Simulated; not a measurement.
This script for a geometry optimisation of C2H4SSi, SMILES C1=CS[SiH2]1 with the program's Python interface holds a mistake.

The script, `c2h4ssi.py`:
```python
# -*- coding: utf-8 -*-
"""Minimum-energy structure of C2H4SSi."""

import logging
import sys

import dft as az
import numpy as np

logging.basicConfig(stream=sys.stdout, format="%(name)s: %(message)s")
log = logging.getLogger("c2h4ssi")
log.setLevel(logging.INFO)

BASIS_SET = "6-31G*"
FUNCTIONAL = "pbe0"
DISPERSION = "d4"

GEOMETRY = """
C    -0.47330    0.65400   -0.07290
C     0.59340    0.99620    0.62050
S     1.47670   -0.51370    0.67590
Si   -0.11160   -1.08810   -0.42080
H    -1.36270    1.31490   -0.38940
H     0.87160    1.98430    1.05170
H    -1.05460   -2.02120    0.32440
H     0.15260   -1.38360   -1.84520
"""

molecule = az.Crystal.molecule()
for line in GEOMETRY.strip().splitlines():
    symbol, *xyz = line.split()
    molecule = molecule.atom(symbol, [float(v) for v in xyz])

setup = molecule.calculation()
setup = setup.basis(gaussian=BASIS_SET)
setup = setup.functional(FUNCTIONAL, dispersion=DISPERSION)
symbols = [site.symbol for site in molecule.cartesian_sites]
start = np.array([site.position_ang for site in molecule.cartesian_sites], dtype=float)
report = setup.relax(force_tolerance=0.01, max_steps=30).run(threads=1).report()
end = np.array(report["positions_ang"])

log.info("reference energy %16.6f eV" % report["reference_energy_ev"])
log.info("total energy     %16.6f eV" % report["free_energy_ev"])
print("occupied orbitals outside the frozen core (up, down):", report["n_occupied"], " frozen:", report["n_frozen"], " virtual:", report["n_virtual"])

log.info("final positions (A) and the move of each atom")
for symbol, xyz, old in zip(symbols, end, start):
    log.info(f"{symbol:2s} {xyz[0]:10.5f} {xyz[1]:10.5f} {xyz[2]:10.5f}   {np.linalg.norm(xyz - old):7.4f}")
with open("c2h4ssi_opt.xyz", "w") as handle:
    handle.write(f"{len(symbols)}\nrelaxed C2H4SSi\n")
    handle.writelines(f"{s:2s} {x:11.6f} {y:11.6f} {z:11.6f}\n" for s, (x, y, z) in zip(symbols, end))
```

```console
$ python c2h4ssi.py
Traceback (most recent call last):
  File "c2h4ssi.py", line 39, in <module>
    report = setup.relax(force_tolerance=0.01, max_steps=30).run(threads=1).report()
TypeError: 'dict' object is not callable
$ echo $?
1
```

Why does it end like this?

The fault: report is a dict, not a method. The cap on steps that the faulty run carried goes too. Mended:

```diff
--- before
+++ after
@@ -38,3 +38,3 @@
 start = np.array([site.position_ang for site in molecule.cartesian_sites], dtype=float)
-report = setup.relax(force_tolerance=0.01, max_steps=30).run(threads=1).report()
+report = setup.relax(force_tolerance=0.01).run(threads=1).report
 end = np.array(report["positions_ang"])
```

After the fix:

```console
$ python c2h4ssi.py
c2h4ssi: reference energy    -20840.867501 eV
c2h4ssi: total energy        -20841.039465 eV
occupied orbitals outside the frozen core (up, down): [23, 23]  frozen: 0  virtual: [53, 53]
c2h4ssi: final positions (A) and the move of each atom
c2h4ssi: C    -0.56722    0.72541   -0.11613    0.1257
c2h4ssi: C     0.55412    0.97589    0.58620    0.0560
c2h4ssi: S     1.59326   -0.47810    0.74138    0.1384
c2h4ssi: Si   -0.16524   -1.05377   -0.41375    0.0641
c2h4ssi: H    -1.34722    1.44295   -0.34252    0.1372
c2h4ssi: H     0.87862    1.91075    1.04298    0.0744
c2h4ssi: H    -1.00141   -2.09129    0.24751    0.1168
c2h4ssi: H     0.14719   -1.48905   -1.80147    0.1143
```

`c2h4ssi_opt.xyz`, as written:
```text
8
relaxed C2H4SSi
C    -0.567219    0.725412   -0.116128
C     0.554120    0.975894    0.586198
S     1.593261   -0.478100    0.741376
Si   -0.165245   -1.053766   -0.413746
H    -1.347217    1.442945   -0.342524
H     0.878620    1.910752    1.042984
H    -1.001412   -2.091287    0.247510
H     0.147191   -1.489049   -1.801470
```

Caveats:
- Total energies depend on the basis set; only differences at equal settings carry meaning.
- The end point is the stationary point reached from this start; no frequency run checks that it is a minimum, and the basis set is modest.
- Total less reference energy is the dispersion correction.
- Wall time of the script: 27 s on 1 thread of Arm Neoverse V1, on a shared host, peak memory 0.22 GiB.
